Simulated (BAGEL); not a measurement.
# singlet [CH6ClSi2]+, step by step

Aim: a single-point energy (singlet [CH6ClSi2]+, HF/cc-pVDZ), then a single-point energy (doublet CH6ClSi2, NEVPT2(3,3)/cc-pVDZ) of CH6ClSi2. 

Program for the calculation: BAGEL 1.2.2.

### 1 The system as given

[CH6ClSi2]+ has 10 atoms, charge +1, and is taken as a singlet. SMILES of the parent species: `C[Si]([SiH3])Cl`. The C1–H6 distance was set to 1.750 Å, away from the relaxed value. That shape belongs to the parent species and isn't relaxed for this state. At this shape a bond of the SMILES string is far longer than usual.

Bond lengths: C1–Si2 1.872 Å, Si2–Si3 2.338 Å, Si2–Cl4 2.073 Å, C1–H5 1.093 Å, C1–H7 1.092 Å, Si3–H8 1.485 Å, Si3–H9 1.490 Å, Si3–H10 1.489 Å. Some angles: C1–Si2–Si3 115.2°, C1–Si2–Cl4 108.2°, Si3–Si2–Cl4 108.6°, Si2–C1–H5 110.0°, Si2–C1–H7 110.6°, Si2–Si3–H8 109.0°, Si2–Si3–H9 112.4°, Si2–Si3–H10 108.4°, H5–C1–H7 108.6°, H8–Si3–H9 109.1°. A long bond or contact: C1–H6 1.750 Å.

### 2 The energy at HF/cc-pVDZ (density fitting with svp-jkfit) (run 1)

The input, calc.json:

```json
{ "bagel" : [

{
  "title" : "molecule",
  "basis" : "cc-pvdz.json",
  "df_basis" : "svp-jkfit",
  "angstrom" : false,
  "geometry" : [
    { "atom" : "C", "xyz" : [ -1.08478783,  2.25434689, -2.53271489 ] },
    { "atom" : "Si", "xyz" : [ -0.28316601, -1.19119075, -2.50701461 ] },
    { "atom" : "Si", "xyz" : [  2.82902394, -2.37510417,  0.39711650 ] },
    { "atom" : "Cl", "xyz" : [ -3.55182529, -3.20412702, -1.72202238 ] },
    { "atom" : "H", "xyz" : [  0.60897369,  3.36985222, -2.92199847 ] },
    { "atom" : "H", "xyz" : [ -2.31207991,  3.17625167,  0.39627557 ] },
    { "atom" : "H", "xyz" : [ -2.49074407,  2.66290568, -3.98648119 ] },
    { "atom" : "H", "xyz" : [  3.27688904, -5.13731685,  0.17979799 ] },
    { "atom" : "H", "xyz" : [  2.10695959, -1.76472263,  3.04972506 ] },
    { "atom" : "H", "xyz" : [  5.20006331, -0.99919458, -0.23329614 ] }
  ]
},
{ "title" : "hf", "charge" : 1 },
{ "title" : "print", "file" : "orbitals.molden", "orbitals" : true }

]}
```

The basis set cc-pVDZ is read from a file made from the Basis Set Exchange's data (not shown).

Run with:

```bash
$ BAGEL_NUM_THREADS=1 BAGEL calc.json > calc.out
```

The program printed:

```text
* using 1 threads per process

  ===============================================================
  ===============================================================

  *** Geometry ***

  { "atom" : "C", "xyz" : [     -1.084788,      2.254347,     -2.532715 ] },
  { "atom" : "Si", "xyz" : [     -0.283166,     -1.191191,     -2.507015 ] },
  { "atom" : "Si", "xyz" : [      2.829024,     -2.375104,      0.397116 ] },
  { "atom" : "Cl", "xyz" : [     -3.551825,     -3.204127,     -1.722022 ] },
  { "atom" : "H", "xyz" : [      0.608974,      3.369852,     -2.921998 ] },
  { "atom" : "H", "xyz" : [     -2.312080,      3.176252,      0.396276 ] },
  { "atom" : "H", "xyz" : [     -2.490744,      2.662906,     -3.986481 ] },
  { "atom" : "H", "xyz" : [      3.276889,     -5.137317,      0.179798 ] },
  { "atom" : "H", "xyz" : [      2.106960,     -1.764723,      3.049725 ] },
  { "atom" : "H", "xyz" : [      5.200063,     -0.999195,     -0.233296 ] },

  Number of auxiliary basis functions:      567

  Since a DF basis is specified, we compute 2- and 3-index integrals:
    o Being stored without compression. Storage requirement is 0.044 GB

  Number of basis functions:       98
  Number of electrons      :       57

    * METHOD: MOLECULE                             0.38

  *** RHF ***

  === Nuclear Repulsion ===
   255.3258445735

      * DIIS with orbital gradients will be used.

  === RHF iteration (cc-pvdz.json) ===
      0      -1078.24540726          0.00885899           0.15
      1      -1078.35030997          0.00433510           0.15
      2      -1078.36731955          0.00130941           0.15
      3      -1078.36973015          0.00017330           0.15
      4      -1078.36978879          0.00007216           0.15
      5      -1078.36979814          0.00002506           0.15
      6      -1078.36979945          0.00000768           0.15
      7      -1078.36979960          0.00000314           0.15
      8      -1078.36979964          0.00000126           0.15
      9      -1078.36979964          0.00000053           0.15
     10      -1078.36979964          0.00000023           0.15
     11      -1078.36979964          0.00000009           0.15
     12      -1078.36979964          0.00000004           0.15
     13      -1078.36979964          0.00000002           0.15
     14      -1078.36979964          0.00000001           0.15
    * SCF iteration converged.

    * Permanent dipole moment:
           (   -0.785609,    -1.043691,     0.615272) a.u.

    * METHOD: HF                                   2.50

    * METHOD: PRINT                                0.02

  ===============================================================
```

Wall time 3.3 s (1 thread of Arm Neoverse V1, shared host); peak memory 0.16 GiB.

### 3 Doublet neutral CH6ClSi2: a single-point energy at NEVPT2(3,3)/cc-pVDZ (density fitting with svp-jkfit) (run 2)

The input, nevpt2.json:

```json
{ "bagel": [

{
  "title": "molecule",
  "basis": "cc-pvdz.json",
  "df_basis": "svp-jkfit",
  "angstrom": false,
  "geometry": [
    { "atom": "C", "xyz": [    -1.08478783,     2.25434689,    -2.53271489 ] },
    { "atom": "Si", "xyz": [    -0.28316601,    -1.19119075,    -2.50701461 ] },
    { "atom": "Si", "xyz": [     2.82902394,    -2.37510417,     0.39711650 ] },
    { "atom": "Cl", "xyz": [    -3.55182529,    -3.20412702,    -1.72202238 ] },
    { "atom": "H", "xyz": [     0.60897369,     3.36985222,    -2.92199847 ] },
    { "atom": "H", "xyz": [    -2.31207991,     3.17625167,     0.39627557 ] },
    { "atom": "H", "xyz": [    -2.49074407,     2.66290568,    -3.98648119 ] },
    { "atom": "H", "xyz": [     3.27688904,    -5.13731685,     0.17979799 ] },
    { "atom": "H", "xyz": [     2.10695959,    -1.76472263,     3.04972506 ] },
    { "atom": "H", "xyz": [     5.20006331,    -0.99919458,    -0.23329614 ] }
  ]
},

{ "title": "hf", "charge": 1 },

{ "title": "casscf", "nstate": 1, "nact": 3, "nclosed": 27, "nspin": 1, "active": [27, 29, 30], "maxiter": 200, "natocc": true },

{
  "title": "nevpt2",
  "nstate": 1,
  "nact": 3,
  "nclosed": 27,
  "nspin": 1,
  "active": [27, 29, 30],
  "maxiter": 200,
  "natocc": true,
  "ncore": 16
},

{ "title": "print", "file": "orbitals.molden", "orbitals": true }

]}
```

The basis set cc-pVDZ is read from a file made from the Basis Set Exchange's data (not shown).

Run with:

```bash
$ BAGEL_NUM_THREADS=1 BAGEL nevpt2.json > nevpt2.out
```

The program printed:

```text
* using 1 threads per process

  ===============================================================
  ===============================================================

  *** Geometry ***

  { "atom" : "C", "xyz" : [     -1.084788,      2.254347,     -2.532715 ] },
  { "atom" : "Si", "xyz" : [     -0.283166,     -1.191191,     -2.507015 ] },
  { "atom" : "Si", "xyz" : [      2.829024,     -2.375104,      0.397116 ] },
  { "atom" : "Cl", "xyz" : [     -3.551825,     -3.204127,     -1.722022 ] },
  { "atom" : "H", "xyz" : [      0.608974,      3.369852,     -2.921998 ] },
  { "atom" : "H", "xyz" : [     -2.312080,      3.176252,      0.396276 ] },
  { "atom" : "H", "xyz" : [     -2.490744,      2.662906,     -3.986481 ] },
  { "atom" : "H", "xyz" : [      3.276889,     -5.137317,      0.179798 ] },
  { "atom" : "H", "xyz" : [      2.106960,     -1.764723,      3.049725 ] },
  { "atom" : "H", "xyz" : [      5.200063,     -0.999195,     -0.233296 ] },

  Number of auxiliary basis functions:      567

  Since a DF basis is specified, we compute 2- and 3-index integrals:
    o Being stored without compression. Storage requirement is 0.044 GB

  Number of basis functions:       98
  Number of electrons      :       57

    * METHOD: MOLECULE                             0.38

  *** RHF ***

  === Nuclear Repulsion ===
   255.3258445735

      * DIIS with orbital gradients will be used.

  === RHF iteration (cc-pvdz.json) ===
      0      -1078.24540726          0.00885899           0.15
      1      -1078.35030997          0.00433510           0.15
      2      -1078.36731955          0.00130941           0.15
      3      -1078.36973015          0.00017330           0.14
      4      -1078.36978879          0.00007216           0.15
      5      -1078.36979814          0.00002506           0.15
      6      -1078.36979945          0.00000768           0.15
      7      -1078.36979960          0.00000314           0.15
      8      -1078.36979964          0.00000126           0.15
      9      -1078.36979964          0.00000053           0.15
     10      -1078.36979964          0.00000023           0.14
     11      -1078.36979964          0.00000009           0.15
     12      -1078.36979964          0.00000004           0.15
     13      -1078.36979964          0.00000002           0.15
     14      -1078.36979964          0.00000001           0.15
    * SCF iteration converged.

    * Permanent dipole moment:
           (   -0.785609,    -1.043691,     0.615272) a.u.

    * METHOD: HF                                   2.49

  ---------------------------
      CASSCF calculation
  ---------------------------

    ==== Active orbitals : =====
         Orbital 27
         Orbital 29
         Orbital 30
    ============================

    * nstate   :      1
    * nclosed  :     27
    * nact     :      3
    * nvirt    :     68
  === CASSCF iteration (cc-pvdz.json) ===

    * Using the second-order algorithm

      0  0     -1078.61837705     9.84e-03      0.05

      1  0     -1078.66488472     1.54e-03      0.84

      2  0     -1078.68287043     9.62e-04      0.73

      3  0     -1078.68634420     2.53e-04      0.83

      4  0     -1078.68642544     5.59e-05      0.81

      5  0     -1078.68642751     1.26e-05      0.84

      6  0     -1078.68642759     3.07e-06      0.81

      7  0     -1078.68642759     7.68e-07      0.83

      8  0     -1078.68642759     1.93e-07      0.77

      9  0     -1078.68642759     4.90e-08      0.74

     10  0     -1078.68642759     1.25e-08      0.68

     11  0     -1078.68642759     3.21e-09      0.64

    * Second-order optimization converged. *

     guess   0:   closed 1..                  open .1.

  === FCI iteration ===

      0  0     -1078.64540009     5.39e-02      0.00
      1  0     -1078.68630722     2.80e-03      0.00
      2  0     -1078.68642561     3.47e-04      0.00
      3  0     -1078.68642754     3.49e-05      0.00
      4  0     -1078.68642758     2.02e-05      0.00
      5  0     -1078.68642759     1.69e-06      0.00
      6  0     -1078.68642759     1.20e-07      0.00
      7  0 *   -1078.68642759     1.95e-15      0.00

     * ci vector, state   0, <S^2> = 0.7500
       2a.    -0.9682011117
       .a2    -0.2220618616
       aba     0.0671192286
       .2a    -0.0552493481
       a.2     0.0540429858

    * METHOD: CASSCF                               8.90

    * freezing 16 orbitals

  === DF-NEVPT2 calculation ===

    * 3-index integral transformation done
    * assembly done

      NEVPT2 correlation energy:   -0.4402171706      0.26

          (+0)     -0.3561353182
          (+0)'    -0.0193485891
          (+1)     -0.0132422956
          (+1)'    -0.0004925828
          (+2)     -0.0004525936
          (-1)     -0.0436596750
          (-1)'    -0.0012903856
          (-2)     -0.0055957307

      NEVPT2 total energy:       -1079.1266447648

    * METHOD: NEVPT2                               0.53

    * METHOD: PRINT                                0.02

  ===============================================================
```

Wall time 13 s (1 thread of Arm Neoverse V1, shared host); peak memory 0.16 GiB.

### 4 Results

```
                              quantity           value
       run 1, HF/cc-pVDZ: total energy  -1078.36980 Eh
        run 1, HF/cc-pVDZ: HOMO energy       -16.38 eV
        run 1, HF/cc-pVDZ: LUMO energy        -6.58 eV
      run 1, HF/cc-pVDZ: HOMO–LUMO gap         9.80 eV
doublet neutral CH6ClSi2: total energy  -1079.12664 Eh
```
